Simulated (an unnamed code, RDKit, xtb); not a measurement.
# C2HInLiO: a search for the lowest isomer

Task: start from the formula C2HInLiO (odd number of electrons), draw up candidate structures, narrow them down in stages, and characterise the one that lies lowest at 298.15 K.

Plan: many cheap relaxations first (GFN2-xTB), then density-functional screening, relaxation at PBE0-D3(BJ)/def2-SVP, vibrations and a final energy. The numbers are computed, not measured.

**1. Candidates**

All bonding patterns within simple valence rules are listed by program: one Lewis structure each, at most two rings and one unusual centre or charged pair. O–O, O–halogen and N–halogen bonds and N–N–N chains are not drawn. That gives 45 candidates.

c092 [Li][In]1[C]2O[C@@H]21; c114 [Li][C@@H]1[In][C]1=O; c132 [Li][C]([InH])=C=O; c137 [Li][In]([OH])[C]#[C]; c142 [Li][In]1[C]=[C]1O; c151 [Li][C]1=[C](O)[In]1; c174 [Li][In]([O])[C]#C; c233 [Li][In]1[CH]=[C][O]1; c236 [Li][O][InH][C]#[C]; c272 [Li][C@]12[CH][In]1[O]2; c308 [Li][O][In]1[C]=[CH]1; c356 [Li][In][C]1=CO1; c362 [Li][C@]12O[C]1[InH]2; c363 [Li][O][C]1=[CH][In]1; c416 [Li][C]1=C[O][In]1; c430 [Li][O][In][C]#C; c444 [Li][C]1=[C][In]1[OH]; c458 [Li]/[CH]=[C]1\[O][In]1; c464 [Li][C]1=[C][InH][O]1; c525 [Li][InH][C]=C=O; c529 [Li]/[CH]=[C]1/[O][In]1; c549 [Li][In][CH]=C=O; c562 [Li][In][O]C#C; c585 [Li][In]1[CH][C]1=O; c663 [Li][C]1[InH][C]1=O; c668 [Li]/[C]=[C]1\[O][InH]1; c689 [Li][In]1[C]=C[O]1; c694 [Li][C]#[C][In][OH]; c707 [Li][C]1=[CH][In]1[O]; c708 [Li][C]1=[C][O][InH]1; c710 [Li][In]1[O][C]1=[CH]; c712 [Li][O]C#[C][InH]; c727 [Li][C]#C[O][InH]; c845 [Li][C@@]12O[C@@H]1[In]2; c857 [Li][C]#[C][InH][O]; c875 [Li][C]1[C@@H]2[O][In]12; c898 [Li][O][C]1=[C][InH]1; c922 [Li][InH][O]C#[C]; c925 [Li][C]1=[C]([InH])O1; c958 [Li][In][C]#CO; and 5 more.

Candidates are built by distance geometry, with a force field where one applies, in up to four conformers (letters a to d). 10 starts with atoms placed at random are added, to find patterns that the rules miss.

**2. First filter: tight binding**

All 57 starts are relaxed the same way. One of them, c142a (enumerated, embedded by distance geometry and UFF), in full:

Input file start.xyz:

```xyz
6
c142a
C     -0.861824    -3.194145     0.659265
C      0.075175    -2.180176     0.539064
In    -1.146372    -2.326735    -0.892165
Li    -0.107146    -1.035358    -1.614237
O      1.129566    -1.489602     0.973375
H      1.508055    -0.779250     0.466312
```

On the command line:

```bash
$ xtb start.xyz --gfn 2 --opt --uhf 1
```

Standard output, cut to the lines that bear on the results:

```text
* xtb version 6.7.1
[...]
          :  # basis functions                  27          :
[...]
          :  # electrons                        19          :
[...]
          :  Hamiltonian                  GFN2-xTB          :
[...]
          :  net charge                          0          :
          :  unpaired electrons                  1          :
[...]
   *** convergence criteria satisfied after 15 iterations ***
[...]
   *** GEOMETRY OPTIMIZATION CONVERGED AFTER 57 ITERATIONS ***
[...]
   *** convergence criteria satisfied after 3 iterations ***
[...]
         ::                     SUMMARY                     ::
         :::::::::::::::::::::::::::::::::::::::::::::::::::::
         :: total energy             -10.229419046287 Eh    ::
         :: gradient norm              0.000611994764 Eh/a0 ::
         :: HOMO-LUMO gap              1.203975145740 eV    ::
         ::.................................................::
         :: SCC energy               -10.364218014332 Eh    ::
         :: -> isotropic ES            0.038510840196 Eh    ::
         :: -> anisotropic ES          0.002052599808 Eh    ::
         :: -> anisotropic XC         -0.002629456289 Eh    ::
         :: -> dispersion             -0.003218792525 Eh    ::
         :: repulsion energy           0.134798968046 Eh    ::
         :: add. restraining           0.000000000000 Eh    ::
         :: total charge              -0.000000000000 e     ::
         :::::::::::::::::::::::::::::::::::::::::::::::::::::
[...]
        10        1.0000           -0.2159744              -5.8770 (HOMO)
        11                         -0.1717292              -4.6730 (LUMO)
[...]
     #   Z          covCN         q      C6AA      α(0)
     1   6 C        2.524    -0.333    37.590    10.018
     2   6 C        2.311     0.050    28.327     8.643
     3  49 In       1.591     0.150   381.275    44.061
     4   3 Li       1.976     0.270    39.381    18.980
     5   8 O        1.659    -0.405    20.951     6.179
     6   1 H        0.805     0.269     0.823     1.425
[...]
     #   Z sym  total        # sym  WBO       # sym  WBO       # sym  WBO
 ---------------------------------------------------------------------------
     1   6 C    3.671 --     2 C    2.662     3 In   0.766     5 O    0.139
     2   6 C    3.882 --     1 C    2.662     5 O    1.044
     3  49 In   1.260 --     1 C    0.766     4 Li   0.379
     4   3 Li   0.550 --     3 In   0.379
     5   8 O    2.115 --     2 C    1.044     6 H    0.897     1 C    0.139
     6   1 H    0.926 --     5 O    0.897
 ---------------------------------------------------------------------------
[...]
molecular dipole:
                 x           y           z       tot (Debye)
 q only:       -0.611      -0.453      -1.036
   full:       -0.678       0.046       0.174       1.784
molecular quadrupole (traceless):
[...]
          | TOTAL ENERGY              -10.229419046287 Eh   |
          | GRADIENT NORM               0.000611994764 Eh/α |
          | HOMO-LUMO GAP               1.203975145740 eV   |
           -------------------------------------------------
[...]
```

**3. Distinct minima at GFN2-xTB**

54 of the 57 relaxations converged; 26 ended on a minimum already found. 28 distinct structures remain, the lowest 22 here:

```csv
label,start,SMILES after,spin,energy (kcal/mol),note
c663b,drawn and random,[CH]1[Li]2[O]3[In][C]123 ‡,doublet,0.0,bonds changed
c992a,drawn,[Li]1[C]2[CH][In][O]12 ‡,doublet,1.0,bonds changed
c707a,drawn and random,[CH]1[Li]2[In][O][C]12 ‡,doublet,6.3,bonds changed
c233a,drawn,[In].[Li][C]([CH])[O] ‡,doublet,7.7,loosely bound
c916,random,[CH]1[Li]2[In][O][C]12 ‡,doublet,8.1,
c712a,drawn,[In][C][C]1[LiH][O]1 ‡,doublet,8.6,bonds changed
c898a,drawn,[LiH][O][C][C][In] ‡,doublet,12.1,bonds changed
c967a,drawn,[LiH][C][C][O][In] ‡,doublet,13.8,bonds changed
c708a,drawn,[O][C]1([In])[LiH][C]1 ‡,doublet,14.0,bonds changed
c092a,drawn,[C]1[Li]2[O][CH]12.[In] ‡,doublet,18.5,loosely bound
c137a,drawn and random,[Li]1[C][C][In][OH]1 ‡,doublet,20.4,bonds changed
c549a,drawn,[Li]1[O][C]12[CH][In]2 ‡,doublet,20.7,bonds changed
c250,random and drawn,[H]1[Li]2[O]3[In][C][C]123 ‡,doublet,20.7,
c052,random and drawn,[Li]1[C]2[In][O][CH]12 ‡,doublet,26.1,
c529a,drawn,[Li]1[CH][C]12[O][In]2 ‡,doublet,29.8,bonds changed
c525a,drawn,[Li][O]C#[C][InH],doublet,30.5,bonds changed
c689a,drawn,[Li][O][In][C][CH] ‡,doublet,32.7,bonds changed
c132a,drawn,[Li][C][C]([O])[InH] ‡,doublet,35.4,bonds changed
c845b,drawn and random,[In].[Li]1[C]2[CH][O]12 ‡,doublet,46.3,loosely bound
c356a,drawn and random,[In]1[C]23[Li]4[CH]2[O]143 ‡,doublet,47.2,bonds changed
c362a,drawn,[LiH][C]1[O][C]1[In] ‡,doublet,51.6,bonds changed
c444a,drawn,[OH][Li]1[C][C]1[In] ‡,doublet,52.2,bonds changed
```

‡ marks the bonded skeleton alone, with all bonds drawn single: no Lewis structure was assigned that passes a check against the bond lengths.

GFN2-xTB has no spin polarisation, so it can't rank spin states and is rough for open shells.

**4. Screening with a density functional**

A choice of the minima (the low ones first, few conformers of a pattern, up to a cap) and the lowest that fell apart get a single point at r2SCAN-D4/def2-SVP on the tight-binding geometry, and one at HF/STO-3G for comparison. The first, c663b:

Input file input.yaml:

```yaml
crystal:
  periodic: [false, false, false]
  atoms:
    - symbol: C
      position_ang: [1.568965, -0.812959, 0.069663]
    - symbol: C
      position_ang: [1.031419, -1.979165, 0.110874]
    - symbol: In
      position_ang: [0.634486, -4.286628, 0.415918]
    - symbol: Li
      position_ang: [-0.329744, -0.570011, -0.624057]
    - symbol: O
      position_ang: [-0.234210, -2.363370, -0.248209]
    - symbol: H
      position_ang: [2.574293, -0.567673, 0.365649]
basis:
  gaussian:
    orbitals: def2-SVP
hamiltonian:
  xc: r2scan
  dispersion: d4
magnetization:
  spin_polarized: true
  initial_magnetization: 1
scf:
  lower_state_search: off
```

On the command line:

```bash
$ dft run input.yaml --threads 1 --pin off --max-ram 2610MiB --events-out events.jsonl --progress --plain --runs-dir runs
```

Standard output, cut to the lines that bear on the results:

```text
Warning: RAYON_NUM_THREADS=1 ignored (pool sized by the plan → 1); use --threads N
Functional definition: r2SCAN
  name "r2SCAN"
[...]
969 factors; their error is unknown
[...]
mean field -9510.96613610 eV, -349.5215587371 hartree, gradient 3.1e-6 eV, S^2 0.754991; 0 other end points of the search recorded, 0 dependent functions left out
reference -9510.96616503 eV, -349.5215598006 hartree; 23, 22 occupied and 59, 60 virtual orbitals, 969 factors
Total energy: -9510.99784797 eV, -349.5227241271 hartree
Checks for a lower state left out: stability, starts, cluster_reference, orbital_swaps, neighbouring_geometries, increment
```

It took 8.4 s on 1 thread of Intel Xeon at 2.50GHz (Skylake/Cascade Lake), shared host.

Relative energies in kcal/mol, each column from its lowest structure that stays in one piece:

```csv
label,SMILES,spin,GFN2-xTB,HF/STO-3G,r2SCAN-D4/def2-SVP
c707a,[CH]1[Li]2[In][O][C]12 ‡,doublet,6.3,0.0,0.0
c916,[CH]1[Li]2[In][O][C]12 ‡,doublet,8.1,3.4,0.2
c233a,[In].[Li][C]([CH])[O] ‡,doublet,7.7,12.8,0.8
c663b,[CH]1[Li]2[O]3[In][C]123 ‡,doublet,0.0,1.0,3.3
c992a,[Li]1[C]2[CH][In][O]12 ‡,doublet,1.0,3.6,3.7
c549a,[Li]1[O][C]12[CH][In]2 ‡,doublet,20.7,48.0,9.5
c092a,[C]1[Li]2[O][CH]12.[In] ‡,doublet,18.5,3.3,13.0
c137a,[Li]1[C][C][In][OH]1 ‡,doublet,20.4,12.6,26.3
c250,[H]1[Li]2[O]3[In][C][C]123 ‡,doublet,20.7,32.9,26.8
c712a,[In][C][C]1[LiH][O]1 ‡,doublet,8.6,31.5,41.7
c898a,[LiH][O][C][C][In] ‡,doublet,12.1,20.1,42.2
c967a,[LiH][C][C][O][In] ‡,doublet,13.8,37.1,47.5
c708a,[O][C]1([In])[LiH][C]1 ‡,doublet,14.0,50.2,51.7
```

‡ marks the bonded skeleton alone, with all bonds drawn single: no Lewis structure was assigned that passes a check against the bond lengths.

**5. Refinement at PBE0-D3(BJ)/def2-SVP**

6 candidates are relaxed at PBE0-D3(BJ)/def2-SVP (chosen among the lowest in one piece). The first, c707a:

Input file input.yaml:

```yaml
crystal:
  periodic: [false, false, false]
  atoms:
    - {symbol: C, position_ang: [-0.230612, 0.286344, -0.587970]}
    - {symbol: C, position_ang: [-0.194101, -0.829030, -1.092062]}
    - {symbol: In, position_ang: [-0.830955, 1.654865, 2.339505]}
    - {symbol: Li, position_ang: [-0.715117, -1.083620, 1.073961]}
    - {symbol: O, position_ang: [-0.372328, 1.173197, 0.288315]}
    - {symbol: H, position_ang: [-0.021308, -1.360097, -1.988447]}
basis:
  gaussian:
    orbitals: def2-SVP
magnetization:
  spin_polarized: true
  initial_magnetization: 1
hamiltonian:
  xc: {name: PBE0}
  dispersion: d3bj
relax:
  f_tol: 0.003
```

On the command line:

```bash
$ dft run input.yaml --threads 1 --pin off --max-ram 2610MiB --events-out events.jsonl --progress --plain --runs-dir runs
```

Standard output, cut to the lines that bear on the results:

```text
Warning: RAYON_NUM_THREADS=1 ignored (pool sized by the plan → 1); use --threads N
[...]
Functional definition: PBE0
  name "PBE0"
[...]
1037 factors; integrals over basis functions are off by at most 3.3e-4 eV
[...]
mean field -9506.30506196 eV, -349.3502674219 hartree, gradient 3.3e-5 eV, S^2 0.754393; 2 other end points of the search recorded, 0 dependent functions left out
[...]
reference -9506.30510786 eV, -349.3502691089 hartree; 23, 22 occupied and 59, 60 virtual orbitals, 1037 factors
relax step   1: F+E_penalty+E_count = -9506.43276649 eV  Δ(F+E_penalty+E_count) = +0.000e0 eV  max|allowed force component| = 2.581e0 eV/Å  Δτ_max = 0.0000 Å  (46 SCF iters, accepted)
[...]
relax step   5: F+E_penalty+E_count = -9506.73580159 eV  Δ(F+E_penalty+E_count) = -2.747e-2 eV  max|allowed force component| = 4.977e-1 eV/Å  Δτ_max = 0.1296 Å  (37 SCF iters, accepted)
[...]
1037 factors; integrals over basis functions are off by at most 4.0e-4 eV
[...]
mean field -9506.66267297 eV, -349.3634093842 hartree, gradient 2.8e-5 eV, S^2 0.754151; 3 other end points of the search recorded, 0 dependent functions left out
[...]
reference -9506.66271526 eV, -349.3634109385 hartree; 23, 22 occupied and 59, 60 virtual orbitals, 1037 factors
Total energy: -9506.80019125 eV, -349.3684630879 hartree
Atom 0 at    -0.230710     0.408891    -0.556874 Å, force     0.001597     0.002353     0.001321 eV/Å
Atom 1 at    -0.232835    -0.803812    -0.912306 Å, force     0.000175    -0.002462    -0.000531 eV/Å
Atom 2 at    -0.842363     1.475067     2.353168 Å, force     0.000204    -0.000591    -0.000512 eV/Å
Atom 3 at    -0.715947    -1.346967     0.977315 Å, force    -0.000308     0.000323     0.000385 eV/Å
Atom 4 at    -0.278003     1.504710    -0.025862 Å, force    -0.001146     0.000197    -0.000375 eV/Å
Atom 5 at    -0.064562    -1.396231    -1.802140 Å, force    -0.000522     0.000180    -0.000287 eV/Å
Dipole moment:    -0.147923    -0.599352     0.449170 e Å
```

Run time: 5.2 min. Hardware: 1 thread of Intel Xeon at 2.50GHz (Skylake/Cascade Lake), shared host.

Energy change by step (eV): 0.0000, -0.1846, -0.2590, -0.2756, -0.3030, -0.3113, -0.3542, -0.3622, -0.3658, -0.3660, -0.3669, -0.3671, -0.3673, -0.3672, -0.3674, -0.3674, -0.3674, -0.3674, -0.3674.

After the run. Bond lengths: C1–C2 1.264 Å, C2–Li4 2.025 Å, In3–Li4 3.142 Å, C1–O5 1.219 Å, In3–O5 2.445 Å, C2–H6 1.082 Å. Angles: C1–C2–Li4 89.7°, C2–C1–O5 170.2°, C2–Li4–In3 100.2°, Li4–In3–O5 64.9°, C1–O5–In3 115.0°, C1–C2–H6 139.1°, Li4–C2–H6 131.1°.

**6. Ranking at PBE0-D3(BJ)/def2-SVP**

```csv
label,spin,r2SCAN-D4/def2-SVP (kcal/mol),"PBE0-D3(BJ)/def2-SVP, relaxed (kcal/mol)",time,note
c233a,doublet,0.8,0.0,6 min,rearranged to [CH]1[In][Li]2[O][C]12 ‡
c916,doublet,0.2,7.5,5.6 min,same minimum as c707a
c707a,doublet,0.0,7.5,5.2 min,
c992a,doublet,3.7,15.6,3.8 min,rearranged to [In][CH][C]1[Li][O]1 ‡
c549a,doublet,9.5,17.5,5.3 min,rearranged to [In][CH]1[Li]2[O][C]21 ‡
c663b,doublet,3.3,18.4,2.2 min,
```

‡ marks the bonded skeleton alone, with all bonds drawn single: no Lewis structure was assigned that passes a check against the bond lengths.

c233a: Bond lengths: C1–C2 1.264 Å, C1–In3 2.455 Å, In3–Li4 3.097 Å, C2–O5 1.222 Å, Li4–O5 1.805 Å, C1–H6 1.081 Å. Angles: C1–C2–O5 170.6°, C2–C1–In3 97.6°, C1–In3–Li4 74.1°, In3–Li4–O5 89.7°, C2–O5–Li4 108.1°, C2–C1–H6 141.8°, In3–C1–H6 120.7°.

c916: Bond lengths: C1–C2 1.264 Å, C1–Li4 2.025 Å, In3–Li4 3.141 Å, C2–O5 1.219 Å, In3–O5 2.445 Å, C1–H6 1.082 Å. Angles: C1–C2–O5 170.2°, C2–C1–Li4 89.7°, C1–Li4–In3 100.2°, Li4–In3–O5 64.9°, C2–O5–In3 114.9°, C2–C1–H6 139.1°, Li4–C1–H6 131.1°.

c707a: Bond lengths: C1–C2 1.264 Å, C2–Li4 2.025 Å, In3–Li4 3.142 Å, C1–O5 1.219 Å, In3–O5 2.445 Å, C2–H6 1.082 Å. Angles: C1–C2–Li4 89.7°, C2–C1–O5 170.2°, C2–Li4–In3 100.2°, Li4–In3–O5 64.9°, C1–O5–In3 115.0°, C1–C2–H6 139.1°, Li4–C2–H6 131.1°.

c992a: Bond lengths: C1–C2 1.335 Å, C2–In3 2.221 Å, C1–Li4 2.064 Å, C1–O5 1.268 Å, Li4–O5 1.737 Å, C2–H6 1.092 Å. Angles: C1–C2–In3 107.6°, C2–C1–Li4 163.5°, C2–C1–O5 139.5°, Li4–C1–O5 57.0°, C1–Li4–O5 37.8°, C1–O5–Li4 85.2°, C1–C2–H6 122.3°, In3–C2–H6 130.1°.

**7. Are they minima? Harmonic frequencies**

The lowest few in one piece go on as finalists (c549a, c663b drop out). Harmonic vibrations at PBE0-D3(BJ)/def2-SVP test each finalist and give the zero-point energy and the thermal terms. The first, c233a:

Input file input.yaml:

```yaml
crystal:
  periodic: [false, false, false]
  atoms:
    - {symbol: C, position_ang: [0.384662, -0.245412, -0.742805]}
    - {symbol: C, position_ang: [0.149391, 0.379181, 0.330528]}
    - {symbol: In, position_ang: [-1.820102, -1.294739, -0.995396]}
    - {symbol: Li, position_ang: [-1.972399, 0.384223, 1.602573]}
    - {symbol: O, position_ang: [-0.261232, 0.901834, 1.356037]}
    - {symbol: H, position_ang: [1.165251, -0.420570, -1.469923]}
basis:
  gaussian:
    orbitals: def2-SVP
magnetization:
  spin_polarized: true
  initial_magnetization: 1
hamiltonian:
  xc: pbe0
  dispersion: d3bj
scf:
  lower_state_search: off
phonons: {}
```

On the command line:

```bash
$ dft run input.yaml --threads 1 --pin off --max-ram 2610MiB --events-out events.jsonl --progress --plain --runs-dir runs
```

Standard output, cut to the lines that bear on the results:

```text
Warning: RAYON_NUM_THREADS=1 ignored (pool sized by the plan → 1); use --threads N
[... 2 set-up lines as earlier in the session ...]
[...]
1035 factors; integrals over basis functions are off by at most 2.3e-4 eV
[...]
mean field -9506.98801998 eV, -349.3753656663 hartree, gradient 8.6e-6 eV, S^2 0.754795; 0 other end points of the search recorded, 0 dependent functions left out
[...]
reference -9506.98806615 eV, -349.3753673632 hartree; 23, 22 occupied and 59, 60 virtual orbitals, 1035 factors
[...]
1035 factors; integrals over basis functions are off by at most 2.3e-4 eV
mean field -9506.98791612 eV, -349.3753618497 hartree, gradient 1.5e-6 eV, S^2 0.754793; 0 other end points of the search recorded, 0 dependent functions left out
[...]
reference -9506.98796230 eV, -349.3753635465 hartree; 23, 22 occupied and 59, 60 virtual orbitals, 1035 factors
[...]
1035 factors; integrals over basis functions are off by at most 2.3e-4 eV
[...]
reference -9506.98801888 eV, -349.3753656258 hartree; 23, 22 occupied and 59, 60 virtual orbitals, 1035 factors
Total energy: -9507.12510407 eV, -349.3804034136 hartree
Atom 0 at     0.384662    -0.245412    -0.742805 Å, force    -0.000974    -0.000522     0.000053 eV/Å
Atom 1 at     0.149391     0.379181     0.330528 Å, force     0.000785     0.000438    -0.000299 eV/Å
Atom 2 at    -1.820102    -1.294739    -0.995396 Å, force    -0.000294     0.000201     0.000394 eV/Å
Atom 3 at    -1.972399     0.384223     1.602573 Å, force    -0.000524    -0.000602    -0.000479 eV/Å
Atom 4 at    -0.261232     0.901834     1.356037 Å, force    -0.000356     0.001003     0.001850 eV/Å
Atom 5 at     1.165251    -0.420570    -1.469923 Å, force     0.001364    -0.000517    -0.001520 eV/Å
Dipole moment:    -0.343765     0.162548     0.447512 e Å
Vibrations: 109.30 129.38 206.91 265.91 410.90 528.02 564.65 610.31 658.03 1256.27 2145.04 3383.28 cm⁻¹, zero-point energy 0.636535 eV
Checks for a lower state left out: stability, starts, cluster_reference, orbital_swaps, neighbouring_geometries, increment
```

It took 5.7 min on 1 thread of Intel Xeon at 2.50GHz (Skylake/Cascade Lake), shared host.

**8. Zero-point energy and free-energy terms**

At 298.15 K and 1 atm, ideal gas, rigid rotor and harmonic oscillator:

```csv
label,SMILES,spin,point group,lowest mode (cm⁻¹),zero-point (kcal/mol),G − E (kcal/mol)
c233a,[CH]1[In][Li]2[O][C]12 ‡,doublet,Cs,109,14.7,-5.4
c707a,[CH]1[Li]2[In][O][C]12 ‡,doublet,Cs,62,14.5,-6.1
c992a,[In][CH][C]1[Li][O]1 ‡,doublet,Cs,41,14.5,-6.1
```

‡ marks the bonded skeleton alone, with all bonds drawn single: no Lewis structure was assigned that passes a check against the bond lengths.

**9. Last filter: a higher level**

Single points at CCSD(T)/def2-SVP + MP2/def2-TZVPP - MP2/def2-SVP on the refined geometries decide the order.

c233a, CCSD(T)/def2-SVP:

Changes to input.yaml since step 7:

```diff
@@ -10,12 +10,5 @@
 basis:
-  gaussian:
-    orbitals: def2-SVP
-magnetization:
-  spin_polarized: true
-  initial_magnetization: 1
-hamiltonian:
-  xc: pbe0
-  dispersion: d3bj
-scf:
-  lower_state_search: off
-phonons: {}
+  gaussian: {orbitals: def2-SVP}
+magnetization: {spin_polarized: true, initial_magnetization: 1}
+correlation: {method: ccsd_t, frozen_orbitals: {In: 4, C: 1, O: 1, H: 0, Li: 0}}
+scf: {omitted_lower_state_checks: [cluster_reference]}
```

On the command line:

```bash
$ dft run input.yaml --threads 1 --pin off --max-ram 2610MiB --events-out events.jsonl --progress --plain --runs-dir runs
```

Standard output, cut to the lines that bear on the results:

```text
Warning: RAYON_NUM_THREADS=1 ignored (pool sized by the plan → 1); use --threads N
Functional definition: HF
  name "HF"
[...]
940 factors; integrals over basis functions are off by at most 1.2e-3 eV
[...]
mean field -9461.72529111 eV, -347.7119910605 hartree, gradient 8.2e-6 eV, S^2 0.776996; 8 other end points of the search recorded, 0 dependent functions left out
7 core orbitals not correlated: weight in the atoms' cores, before any rotation towards them, 1.000 or more for the frozen orbitals, at most 0.000 for the correlated occupied ones
reference -9461.72529111 eV, -347.7119910605 hartree; 16, 15 occupied and 59, 60 virtual orbitals, 940 factors
second order -13.87920418 eV of doubles, -0.00000000 eV of singles
cycle   1  -13.72803634 eV  change    1.5e-1 eV  update   1.3e-1
[...]
cycle  11  -14.37175680 eV  change   -1.3e-5 eV  update   2.7e-5
perturbative correction -0.63822295 eV, -0.0234542607 hartree
Total energy: -9476.73527086 eV, -348.2635976422 hartree
Checks for a lower state left out: cluster_reference
```

Run time: 68 s. Hardware: 1 thread of Intel Xeon at 2.50GHz (Skylake/Cascade Lake), shared host; peak memory 0.6 GiB.

**10. c233a at MP2/def2-TZVPP**

Changes to input.yaml since step 9:

```diff
@@ -10,5 +10,9 @@
 basis:
-  gaussian: {orbitals: def2-SVP}
-magnetization: {spin_polarized: true, initial_magnetization: 1}
-correlation: {method: ccsd_t, frozen_orbitals: {In: 4, C: 1, O: 1, H: 0, Li: 0}}
-scf: {omitted_lower_state_checks: [cluster_reference]}
+  gaussian:
+    orbitals: def2-TZVPP
+magnetization:
+  spin_polarized: true
+  initial_magnetization: 1
+correlation:
+  method: mp2
+  frozen_orbitals: {In: 4, C: 1, O: 1, H: 0, Li: 0}
```

On the command line:

```bash
$ dft run input.yaml --threads 1 --pin off --max-ram 2610MiB --events-out events.jsonl --progress --plain --runs-dir runs
```

Standard output, cut to the lines that bear on the results:

```text
Warning: RAYON_NUM_THREADS=1 ignored (pool sized by the plan → 1); use --threads N
[... 2 set-up lines as earlier in the session ...]
[...]
1308 factors; integrals over basis functions are off by at most 8.1e-4 eV
[...]
mean field -9466.90958125 eV, -347.9025102092 hartree, gradient 2.1e-6 eV, S^2 0.780726; 8 other end points of the search recorded, 0 dependent functions left out
7 core orbitals not correlated: weight in the atoms' cores, before any rotation towards them, 1.000 or more for the frozen orbitals, at most 0.000 for the correlated occupied ones
reference -9466.90958125 eV, -347.9025102092 hartree; 16, 15 occupied and 153, 154 virtual orbitals, 1308 factors
second order -22.97907708 eV of doubles, -0.00000000 eV of singles
Total energy: -9489.88865833 eV, -348.7469757161 hartree
```

Wall time 63 s (1 thread of Intel Xeon at 2.50GHz (Skylake/Cascade Lake), shared host).

(Continued in part 2 of 2.)
